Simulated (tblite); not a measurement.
**Si2N2H6 (SMILES N[SiH]1N[SiH2]1) at GFN1-xTB**

What is the electronic atomisation energy of Si2N2H6 at GFN1-xTB? 

Program for the calculation: tblite 0.8.0.

15 further runs of the same task are left out: 15 set aside as unsound or not needed.

## (1) The molecule

Si2N2H6 has 10 atoms, charge 0, and is taken as a singlet. As SMILES, `N[SiH]1N[SiH2]1`. The shape was relaxed beforehand at GFN1-xTB. This is one conformer, not always the lowest.

Bond lengths: N1–Si2 1.723 Å, Si2–N3 1.804 Å, Si2–Si4 2.252 Å, N3–Si4 1.778 Å, N1–H5 1.008 Å, N1–H6 1.007 Å, Si2–H7 1.452 Å, N3–H8 1.009 Å, Si4–H9 1.460 Å, Si4–H10 1.460 Å. Some angles: N1–Si2–N3 118.8°, N1–Si2–Si4 128.6°, N3–Si2–Si4 50.5°, Si2–N3–Si4 77.9°, Si2–Si4–N3 51.6°, N1–Si2–H7 101.6°, N3–Si2–H7 114.3°, Si4–Si2–H7 129.4°, Si2–N1–H5 125.8°, Si2–N1–H6 125.1°.

## (2) The harmonic vibrations at GFN1-xTB

start.xyz reads:

```xyz
10

N     -1.534308     0.086593    -1.249802
Si    -0.016166    -0.436860    -0.626515
N      0.200214    -0.537653     1.161817
Si     1.414716     0.679486     0.707462
H     -2.030535     0.919496    -0.973173
H     -2.029164    -0.349487    -2.011318
H      0.166830    -1.697731    -1.323658
H     -0.159588    -1.028372     1.966557
H      1.195705     2.005092     1.279559
H      2.792306     0.359446     1.069082
```

job.py reads:

```python
# GFN1-xTB harmonic vibrations
import json
import numpy as np
from tblite.interface import Calculator
from tblite.interface import symbols_to_numbers
from ase.data import atomic_masses

symbols = list(map(str, np.loadtxt("start.xyz", skiprows=2, usecols=0, dtype=str, ndmin=1)))
numbers = np.array(symbols_to_numbers(symbols))
positions = np.loadtxt("start.xyz", skiprows=2, usecols=(1, 2, 3), ndmin=2) / 0.52917721

xtb = Calculator("GFN1-xTB", numbers, positions, charge=0, uhf=0)
xtb.set("verbosity", 0)
xtb.set("accuracy", 0.01)
wfn = xtb.singlepoint()
h = 0.005  # bohr
n = positions.size
H, D = np.zeros((n, n)), np.zeros((n, 3))
for a in range(n):
    g, d = [], []
    for sign in (1, -1):
        x = positions.ravel().copy()
        x[a] += sign * h
        xtb.update(x.reshape(-1, 3))
        y = xtb.singlepoint()
        g.append(y.get('gradient').ravel())
        d.append(y.get('dipole'))
    H[a], D[a] = (g[0] - g[1]) / (2 * h), (d[0] - d[1]) / (2 * h)
mass = np.repeat(atomic_masses[numbers], 3)
H = (H + H.T) / 2 / np.sqrt(np.outer(mass, mass))
# project out translations and rotations
com = positions - atomic_masses[numbers] @ positions / atomic_masses[numbers].sum()
T = [np.tile(v, len(numbers)) for v in np.eye(3)] + [np.cross(com, v).ravel() for v in np.eye(3)]
U, sv, _ = np.linalg.svd((np.array(T) * np.sqrt(mass)).T)
Q = U[:, (sv > 1e-3 * sv.max()).sum():]
w, V = np.linalg.eigh(Q.T @ H @ Q)
freq = np.sign(w) * np.sqrt(np.abs(w)) * 5140.487
inten = (((Q @ V).T / np.sqrt(mass)) @ D) ** 2
inten = inten.sum(axis=1) * 974.88
print(f"E = {wfn.get('energy'):.8f} Eh, max gradient {np.abs(wfn.get('gradient')).max():.2e} Eh/bohr")
print("mode   frequency/cm^-1   IR/(km/mol)")
for i, (v, s) in enumerate(zip(freq, inten), 1):
    print(f"{i:4d} {v:14.2f} {s:14.3f}")
zpe = freq[freq > 0].sum() / 2 / 219474.63
print(f"imaginary modes: {(freq < -10).sum()}, zero-point energy {zpe:.6f} Eh = {zpe * 627.5095:.4f} kcal/mol")
out = {k: np.asarray(wfn.get(k)).tolist() for k in ("energy", "gradient", "charges", "dipole", "orbital-energies", "orbital-occupations")}
out.update(symbols=symbols, positions=(positions * 0.529177210903).tolist(), frequencies=freq.tolist(), intensities=inten.tolist(), zpe=zpe)
json.dump(out, open("results.json", "w"))
```

Command:

```bash
python job.py
```

Standard output:

```text
E = -13.39386734 Eh, max gradient 2.45e-05 Eh/bohr
mode   frequency/cm^-1   IR/(km/mol)
   1         119.54          4.189
   2         162.26          2.110
   3         259.63         10.809
   4         379.78          7.051
   5         435.17         30.746
   6         497.09         90.626
   7         512.61         78.469
   8         532.25        236.524
   9         589.14         17.962
  10         615.44         59.948
  11         628.56        299.467
  12         669.93        390.923
  13         791.57        436.534
  14         811.61        184.094
  15         867.12        428.211
  16         909.11        234.406
  17         925.70        285.511
  18        1518.80        119.296
  19        2128.65        446.900
  20        2151.15        238.983
  21        2174.24        317.640
  22        3442.13          0.921
  23        3468.75          9.560
  24        3523.08          0.071
imaginary modes: 0, zero-point energy 0.064047 Eh = 40.1900 kcal/mol
```

Wall time 1.2 s (1 thread of Intel Xeon at 2.50GHz (Skylake/Cascade Lake), shared host).

## (3) The H atom: a single-point energy at GFN1-xTB

job.py reads:

```python
import json
import numpy as np
from tblite.interface import Calculator
from tblite.interface import symbols_to_numbers

geometry = """
H      0.000000     0.000000     0.000000
"""
lines = [l.split() for l in geometry.strip().splitlines()]
symbols = [l[0] for l in lines]
numbers = np.array(symbols_to_numbers(symbols))
positions = np.array([l[1:4] for l in lines], float) / 0.52917721

calc = Calculator("GFN1-xTB", numbers, positions, charge=0, uhf=1)
calc.set("verbosity", 0)
calc.set("accuracy", 0.1)
calc.add("spin-polarization", 1.0)
sp = calc.singlepoint()

print(f"Total energy: {sp.get('energy') * 27.211386:.8f} eV")
eps = np.atleast_2d(sp.get("orbital-energies")) * 27.211386
occ = np.atleast_2d(sp.get("orbital-occupations"))
filled = occ.sum(axis=0) if eps.shape[0] == 1 else occ[0]
homo = np.nonzero(filled > 0.5)[0].max()
print(f"HOMO {eps[0, homo]:.4f} eV")
if homo + 1 < eps.shape[1]:
    print(f"LUMO {eps[0, homo + 1]:.4f} eV, gap {eps[0, homo + 1] - eps[0, homo]:.4f} eV")
mu = sp.get("dipole") * 2.541746
print(f"|mu|: {np.linalg.norm(mu):.4f} D, components " + " ".join(f"{c:.4f}" for c in mu))
q = sp.get("charges")
print("Charges:", " ".join(f"{s}{i + 1}={c:+.4f}" for i, (s, c) in enumerate(zip(symbols, q))))
out = {k: np.asarray(sp.get(k)).tolist() for k in ("energy", "gradient", "charges", "dipole", "orbital-energies", "orbital-occupations")}
out.update(symbols=symbols, positions=(positions * 0.529177210903).tolist())
json.dump(out, open("results.json", "w"))
```

Run the same way, it converges to -0.43724 Eh (log not shown).

## (4) The N atom: a single-point energy at GFN1-xTB

start.xyz reads:

```xyz
1

N      0.000000     0.000000     0.000000
```

run.py reads:

```python
import json
import numpy as np
from ase.io import read
from tblite.ase import TBLite
from ase.units import Hartree
from ase.units import Debye

system = read("start.xyz")
start = system.get_positions()

system.calc = TBLite(
    method="GFN1-xTB",
    multiplicity=4,
    accuracy=0.1,
    spin_polarization=1.0,
    verbosity=0,
)
print(f"Potential energy: {system.get_potential_energy() / Hartree:.6f} Eh")
print(f"Dipole: {np.linalg.norm(system.get_dipole_moment()) / Debye:.4f} D")
print("Charges:", np.round(system.get_charges(), 4))
json.dump(dict(energy=system.get_potential_energy(), forces=system.get_forces().tolist(), dipole=system.get_dipole_moment().tolist(), charges=system.get_charges().tolist(),
               symbols=system.get_chemical_symbols(), start=start.tolist(), final=system.positions.tolist()), open("results.json", "w"))
```

Run the same way, it converges to -3.00978 Eh (log not shown).

## (5) The Si atom: a single-point energy at GFN1-xTB

run.py reads:

```python
import json
import numpy as np
from tblite.interface import Calculator

symbols = ["Si"]
numbers = np.array([14])
positions = np.array([  # bohr
    [0.000000, 0.000000, 0.000000],
])

calc = Calculator("GFN1-xTB", numbers, positions, charge=0, uhf=2)
calc.set("verbosity", 0)
calc.set("accuracy", 0.1)
calc.add("spin-polarization", 1.0)
wfn = calc.singlepoint()

print(f"Total energy: {wfn.get('energy') * 2625.4996:.8f} kJ/mol")
eps = np.atleast_2d(wfn.get("orbital-energies")) * 27.211386
occ = np.atleast_2d(wfn.get("orbital-occupations"))
filled = occ.sum(axis=0) if eps.shape[0] == 1 else occ[0]
homo = np.nonzero(filled > 0.5)[0].max()
print("  MO   occupation   energy/eV")
for i in range(max(0, homo - 4), min(eps.shape[1], homo + 5)):
    print(f"{i + 1:4d} {filled[i]:10.4f} {eps[0, i]:12.4f}")
mu = wfn.get("dipole") * 2.541746
print(f"Dipole moment: {np.linalg.norm(mu):.4f} D, components " + " ".join(f"{c:.4f}" for c in mu))
q = wfn.get("charges")
print("Charges:", " ".join(f"{s}{i + 1}={c:+.4f}" for i, (s, c) in enumerate(zip(symbols, q))))
out = {k: np.asarray(wfn.get(k)).tolist() for k in ("energy", "gradient", "charges", "dipole", "orbital-energies", "orbital-occupations")}
out.update(symbols=symbols, positions=(positions * 0.529177210903).tolist())
json.dump(out, open("results.json", "w"))
```

Run the same way, it converges to -1.65220 Eh (log not shown).

## (6) Summary of results

Level: GFN1-xTB.

| quantity | value |
| --- | --- |
| molecule: total energy | -13.39387 Eh |
| molecule: dipole moment | 2.06 D |
| molecule: HOMO energy | -10.10 eV |
| molecule: LUMO energy | -5.90 eV |
| molecule: HOMO–LUMO gap | 4.20 eV |
| molecule: largest force on an atom | 0.001 eV/Å |
| molecule: lowest harmonic wavenumber | 120 cm⁻¹ |
| molecule: highest harmonic wavenumber | 3523 cm⁻¹ |
| molecule: zero-point energy | 168.2 kJ/mol |
| H atom: total energy | -0.43724 Eh |
| H atom: dipole moment | 0.00 D |
| H atom: HOMO energy (as the program lists it) | -12.87 eV |
| H atom: largest force on an atom | 0.000 eV/Å |
| N atom: total energy | -3.00978 Eh |
| N atom: dipole moment | 0.00 D |
| N atom: largest force on an atom | 0.000 eV/Å |
| Si atom: total energy | -1.65220 Eh |
| Si atom: dipole moment | 0.00 D |
| Si atom: HOMO energy (as the program lists it) | -8.34 eV |
| Si atom: LUMO energy (as the program lists it) | -3.14 eV |
| Si atom: largest force on an atom | 0.000 eV/Å |
| electronic atomisation energy | 39.360 eV |

Taking the molecule apart into free atoms costs 39.36 eV (908 kcal/mol), before zero-point energy and without spin-orbit coupling. Tight-binding and semi-empirical models aren't fitted to free atoms, so this value can be far from the true one. All 24 modes (molecule) are real, so the shape is a minimum at this level. Mulliken charges (molecule) run from -0.48 on N1 to +0.31 on Si2.
